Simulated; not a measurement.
# YN (Fm-3m): how far a G0W0 gap depends on its settings

How well converged is a G0W0 gap of YN in the rocksalt structure?

Code: an electronic-structure code. G0W0, plane waves. No spin polarisation and no zero-point or thermal motion.

3 further runs of the same task are left out: 3 that didn't finish.

## Step 1: The structure to begin with

The cell was relaxed beforehand with r2SCAN.

Space group Fm-3m (No. 225), cubic; a = 4.896 Å in the conventional setting, 14.67 Å³ an atom. Around Y lie 6 N at 2.45 Å; around N lie 6 Y at 2.45 Å.

Coordinates:

```cif
data_structure
_symmetry_space_group_name_H-M 'Fm-3m'
_symmetry_Int_Tables_number 225
_cell_length_a 4.8961
_cell_length_b 4.8961
_cell_length_c 4.8961
_cell_angle_alpha 90.000
_cell_angle_beta 90.000
_cell_angle_gamma 90.000
_cell_volume 117.37
loop_
_atom_site_label
_atom_site_type_symbol
_atom_site_symmetry_multiplicity
_atom_site_Wyckoff_symbol
_atom_site_fract_x
_atom_site_fract_y
_atom_site_fract_z
_atom_site_occupancy
Y1 Y 4 a 0.00000 0.00000 0.00000 1
N1 N 4 b 0.50000 0.00000 0.00000 1
```

## Step 2: From PBE, 60 empty bands, 80 eV, plasmon_pole_fit_frequency 5

The input, input.yaml:

```yaml
crystal:
  lattice:
    - [0.0, 2.4480481452, 2.4480481452]
    - [2.4480481452, 0.0, 2.4480481452]
    - [2.4480481452, 2.4480481452, 0.0]
  atoms:
    - { symbol: "Y", position: [0.0, 0.0, 0.0] }
    - { symbol: "N", position: [0.5, 0.5, 0.5] }
kpoints:
  mp_grid: { grid: [4, 4, 4] }
hamiltonian:
  xc: pbe
scf:
  occupations: { method: fixed }
gw:
  n_empty_bands: 60
  ecut_chi: 80
  qp_bands: [v1, c1]
  qp_kpoints: band_edges
  screening: { model: godby_needs }
  plasmon_pole_fit_frequency: 5
```

Run with:

```
$ dft run input.yaml --threads 4 --pin off --max-ram 3686MiB --backend cpu --events-out ev --progress --plain --runs-dir out
```

Log (excerpt; [...] marks lines left out):

```text
Warning: RAYON_NUM_THREADS=4 ignored (pool sized by the plan → 4); use --threads N
[...]
Pseudopotentials: kind: paw
Pseudopotential: Y, paw, valence charge 11, recommended cutoff 420 eV (normal), Y.paw
Pseudopotential: N, paw, valence charge 5, recommended cutoff 420 eV (normal), N.paw
Functional definition: PBE
[...]
Crystal: 2 atoms, lattice volume = 29.342 Å³
Basis set: ecut = 420 eV, 537 PW (Γ)
Bands: 12, of which v1, the nominal top of the filled ones, is band 8 counted from 1 (7 counted from 0)
Symmetry: 48 space group operations
Space group: Fm-3m (ITA 225), of the structure as read, at distance tolerance 3.1e-5 Å
k-points: 8 of 64
[...]
SCF iter   1: F=—  HF=-4236.023210 eV  |F-HF|=—  |Δ(HF+E_count)|=         —  Δρ=4.18e-3  dr2=7.51e-3  ethr=1.77e-3  ⟨swp⟩=4.0  Hψ=464  notcnv=0  defer=9
[...]
SCF iter   6: F=-4236.021331 eV  HF=-4236.021331 eV  |F-HF|=1.38e-9  |Δ(HF+E_count)|=   7.71e-8  Δρ=3.41e-6  dr2=1.81e-9  ethr=6.25e-10  ⟨swp⟩=4.0  Hψ=344  notcnv=0
[...]
NSCF: frozen V_eff on 8 k-points
G₀W₀ screening: q 1/8
G₀W₀ screening: q 2/8 (q-point 5)
G₀W₀ screening: q 3/8 (q-point 6)
G₀W₀ screening: q 4/8 (q-point 2)
G₀W₀ screening: q 5/8 (q-point 4)
G₀W₀ screening: q 6/8 (q-point 8)
G₀W₀ screening: q 7/8 (q-point 3)
G₀W₀ screening: q 8/8 (q-point 7)
G₀W₀ self-energy: k 1/3
G₀W₀ self-energy: k 2/3
G₀W₀ self-energy: k 3/3
NSCF: frozen V_eff on 1 k-points
SCF converged after 6 iterations
Free energy (F): -4236.021331 eV
[...]
--- G₀W₀: ω_p = 5.0000 eV, 64 q-points, 60 empty bands' worth ---
  eigenvalues of the whole cell's RPA ε∞ on this k-mesh (on a slab, of 1 + 4πα/V) = 96.8869, 96.8869, 96.8869; static W/v taken at q = 0 is 0.010321
  GN-PPA: 61930/148261 pairs with Re ω̃² < 0 across q-mesh
  gw.qp_kpoints: band_edges: 3 of 8 stored k-points solved, in 1 pass; an edge of the gap read off the rows below is read off those points alone
    valence top: of the k-points left out ik 1 came nearest to being solved in a further pass, in band 8 (counted from 1, as in the quasiparticle table): it holds the edge there only if its correction is more favourable than any solved in that band by at least 1.379 eV; those differ by 0.066 eV
    conduction bottom: of the k-points left out ik 4 came nearest to being solved in a further pass, in band 9 (counted from 1, as in the quasiparticle table): it holds the edge there only if its correction is more favourable than any solved in that band by at least 2.453 eV; those differ [...]
    ik  band        ε_KS         Σx   Σc(E_QP)       V_xc       Z   E_QP_lin       E_QP  E_QP is
     0     8     11.9769   -20.5809     3.4967   -17.3524  0.6973    12.2440    12.2451  root
     0     9     15.0408    -8.1882    -4.9847   -13.8755  0.7400    15.7534    15.7433  root
     3     8     11.4643   -20.1761     3.4994   -16.8791  0.6983    11.6662    11.6667  root
     3     9     13.2531    -7.4974    -4.4007   -12.4191  0.7457    13.7790    13.7741  root
     6     8     11.5776   -20.7174     3.6174   -17.3043  0.6970    11.7812    11.7818  root
     6     9     12.1070    -7.4289    -4.0243   -11.9017  0.7473    12.5581    12.5555  root
```

It took 4.5 s on 4 threads of an x86-64 CPU, shared host; peak memory 0.31 GiB.

On its 4×4×4 mesh the gap goes from 0.13 eV (PBE) to 0.31 eV, a shift of +0.18 eV, with 60 empty bands and a screening cutoff of 80 eV. The renormalisation factors Z of the two edge bands lie between 0.70 and 0.75.

## Step 3: From LDA, 120 empty bands, 150 eV

Changes to input.yaml since step 2:

```diff
@@ -11,3 +11,3 @@
 hamiltonian:
-  xc: pbe
+  xc: lda
 scf:
@@ -15,7 +15,6 @@
 gw:
-  n_empty_bands: 60
-  ecut_chi: 80
+  n_empty_bands: 120
+  ecut_chi: 150
   qp_bands: [v1, c1]
   qp_kpoints: band_edges
-  screening: { model: godby_needs }
-  plasmon_pole_fit_frequency: 5
+  screening: { model: contour_deformation }
```

Run with:

```
$ dft run input.yaml --threads 4 --pin off --max-ram 3686MiB --backend cpu --events-out ev --progress --plain --runs-dir out
```

Log (excerpt; [...] marks lines left out):

```text
Warning: RAYON_NUM_THREADS=4 ignored (pool sized by the plan → 4); use --threads N
[...]
[... 3 set-up lines as earlier in the session ...]
Functional definition: SPW92
[...]
Crystal: 2 atoms, lattice volume = 29.342 Å³
Basis set: ecut = 420 eV, 537 PW (Γ)
Bands: 12, of which v1, the nominal top of the filled ones, is band 8 counted from 1 (7 counted from 0)
[... 2 set-up lines as earlier in the session ...]
k-points: 8 of 64
[...]
SCF iter   1: F=—  HF=-4123.149189 eV  |F-HF|=—  |Δ(HF+E_count)|=         —  Δρ=8.13e-3  dr2=1.70e-2  ethr=1.77e-3  ⟨swp⟩=4.0  Hψ=471  notcnv=0  defer=9
[...]
    conduction bottom: of the k-points left out ik 4 came nearest to being solved in a further pass, in band 9 (counted from 1, as in the quasiparticle table): it holds the edge there only if its correction is more favourable than any solved in that band by at least 2.478 eV; those differ [...]
    ik  band        ε_KS         Σx   Σc(E_QP)       V_xc       Z   E_QP_lin       E_QP  E_QP is
     0     8     11.6472   -20.5397     2.9227   -17.5308  0.7042    11.5604    11.5610  root
     0     9     14.6206    -8.1458    -5.4405   -14.2165  0.7410    15.2670    15.2509  root
     3     8     11.1269   -20.1300     2.9370   -17.0779  0.7019    11.0112    11.0118  root
     3     9     12.8254    -7.4864    -4.8495   -12.8020  0.7503    13.3071    13.2914  root
     6     8     11.2481   -20.6917     3.0500   -17.5089  0.7017    11.1145    11.1153  root
     6     9     11.6762    -7.4334    -4.4655   -12.3014  0.7560    12.0894    12.0788  root
```

Run time: 10 s. Hardware: 4 threads of an x86-64 CPU, shared host; peak memory 0.37 GiB.

With 120 empty bands and 150 eV for the screening, the 4×4×4 mesh shows 0.03 eV for LDA and 0.52 eV for the quasiparticles (+0.49 eV). The renormalisation factors Z of the two edge bands lie between 0.70 and 0.76.

## Step 4: From PBE, 30 empty bands, 40 eV

Changes to input.yaml since step 3:

```diff
@@ -11,3 +11,3 @@
 hamiltonian:
-  xc: lda
+  xc: pbe
 scf:
@@ -15,4 +15,4 @@
 gw:
-  n_empty_bands: 120
-  ecut_chi: 150
+  n_empty_bands: 30
+  ecut_chi: 40
   qp_bands: [v1, c1]
```

Run with:

```
$ dft run input.yaml --threads 4 --pin off --max-ram 3686MiB --backend cpu --events-out ev --progress --plain --runs-dir out
```

Log (excerpt; [...] marks lines left out):

```text
Warning: RAYON_NUM_THREADS=4 ignored (pool sized by the plan → 4); use --threads N
[...]
[... 4 set-up lines as earlier in the session ...]
[...]
Crystal: 2 atoms, lattice volume = 29.342 Å³
Basis set: ecut = 420 eV, 537 PW (Γ)
Bands: 12, of which v1, the nominal top of the filled ones, is band 8 counted from 1 (7 counted from 0)
[... 2 set-up lines as earlier in the session ...]
k-points: 8 of 64
[...]
SCF iter   1: F=—  HF=-4236.023210 eV  |F-HF|=—  |Δ(HF+E_count)|=         —  Δρ=4.18e-3  dr2=7.51e-3  ethr=1.77e-3  ⟨swp⟩=4.0  Hψ=464  notcnv=0  defer=9
[...]
    conduction bottom: of the k-points left out ik 4 came nearest to being solved in a further pass, in band 9 (counted from 1, as in the quasiparticle table): it holds the edge there only if its correction is more favourable than any solved in that band by at least 2.453 eV; those differ [...]
    ik  band        ε_KS         Σx   Σc(E_QP)       V_xc       Z   E_QP_lin       E_QP  E_QP is
     0     8     11.9769   -20.5809     3.6259   -17.3524  0.7141    12.3680    12.3743  root
     0     9     15.0408    -8.1882    -5.0023   -13.8755  0.7427    15.7597    15.7258  root
     3     8     11.4643   -20.1761     3.5822   -16.8791  0.7122    11.7460    11.7495  root
     3     9     13.2531    -7.4974    -4.4761   -12.4191  0.7517    13.7105    13.6987  root
     6     8     11.5776   -20.7174     3.7090   -17.3043  0.7125    11.8697    11.8734  root
     6     9     12.1070    -7.4289    -4.1325   -11.9017  0.7550    12.4533    12.4473  root
```

Run time: 3.8 s. Hardware: 4 threads of an x86-64 CPU, shared host; peak memory 0.3 GiB.

With 30 empty bands and 40 eV for the screening, the 4×4×4 mesh shows 0.13 eV for PBE and 0.07 eV for the quasiparticles (-0.06 eV). The renormalisation factors Z of the two edge bands lie between 0.71 and 0.76.

## Step 5: From PBE, 60 empty bands, 80 eV

Changes to input.yaml since step 4:

```diff
@@ -15,4 +15,4 @@
 gw:
-  n_empty_bands: 30
-  ecut_chi: 40
+  n_empty_bands: 60
+  ecut_chi: 80
   qp_bands: [v1, c1]
```

Run with:

```
$ dft run input.yaml --threads 4 --pin off --max-ram 3686MiB --backend cpu --events-out ev --progress --plain --runs-dir out
```

Log (excerpt; [...] marks lines left out):

```text
Warning: RAYON_NUM_THREADS=4 ignored (pool sized by the plan → 4); use --threads N
[...]
[... 4 set-up lines as earlier in the session ...]
[...]
Crystal: 2 atoms, lattice volume = 29.342 Å³
Basis set: ecut = 420 eV, 537 PW (Γ)
Bands: 12, of which v1, the nominal top of the filled ones, is band 8 counted from 1 (7 counted from 0)
[... 2 set-up lines as earlier in the session ...]
k-points: 8 of 64
[...]
SCF iter   1: F=—  HF=-4236.023210 eV  |F-HF|=—  |Δ(HF+E_count)|=         —  Δρ=4.18e-3  dr2=7.51e-3  ethr=1.77e-3  ⟨swp⟩=4.0  Hψ=464  notcnv=0  defer=9
[...]
    conduction bottom: of the k-points left out ik 4 came nearest to being solved in a further pass, in band 9 (counted from 1, as in the quasiparticle table): it holds the edge there only if its correction is more favourable than any solved in that band by at least 2.453 eV; those differ [...]
    ik  band        ε_KS         Σx   Σc(E_QP)       V_xc       Z   E_QP_lin       E_QP  E_QP is
     0     8     11.9769   -20.5809     3.2864   -17.3524  0.7051    12.0347    12.0349  root
     0     9     15.0408    -8.1882    -5.2042   -13.8755  0.7431    15.5350    15.5238  root
     3     8     11.4643   -20.1761     3.2811   -16.8791  0.7043    11.4483    11.4484  root
     3     9     13.2531    -7.4974    -4.6426   -12.4191  0.7473    13.5364    13.5322  root
     6     8     11.5776   -20.7174     3.4018   -17.3043  0.7040    11.5662    11.5662  root
     6     9     12.1070    -7.4289    -4.2787   -11.9017  0.7517    12.3028    12.3011  root
```

It took 5 s on 4 threads of an x86-64 CPU, shared host; peak memory 0.31 GiB.

With 60 empty bands and 80 eV for the screening, the 4×4×4 mesh shows 0.13 eV for PBE and 0.27 eV for the quasiparticles (+0.14 eV). The renormalisation factors Z of the two edge bands lie between 0.70 and 0.75.

## Step 6: Results

```
start  potentials   frequencies  empty bands  cutoff (eV)   mesh  Kohn-Sham gap (eV)  G0W0 gap (eV)
  PBE         PAW  pole at 5 eV           60           80  4×4×4                0.13           0.31
  LDA         PAW          full          120          150  4×4×4                0.03           0.52
  PBE         PAW          full           30           40  4×4×4                0.13           0.07
  PBE         PAW          full           60           80  4×4×4                0.13           0.27
```

Gaps are those on each run's own mesh.

What this shows: Over the runs in the table the G0W0 gap on the mesh spans 0.07 to 0.52 eV, and the shift from the starting levels -0.06 to +0.49 eV; where more than one setting differs between two runs, no single one explains their difference. The G0W0 figures hold for the stated bands, cutoff and mesh and aren't extrapolated.
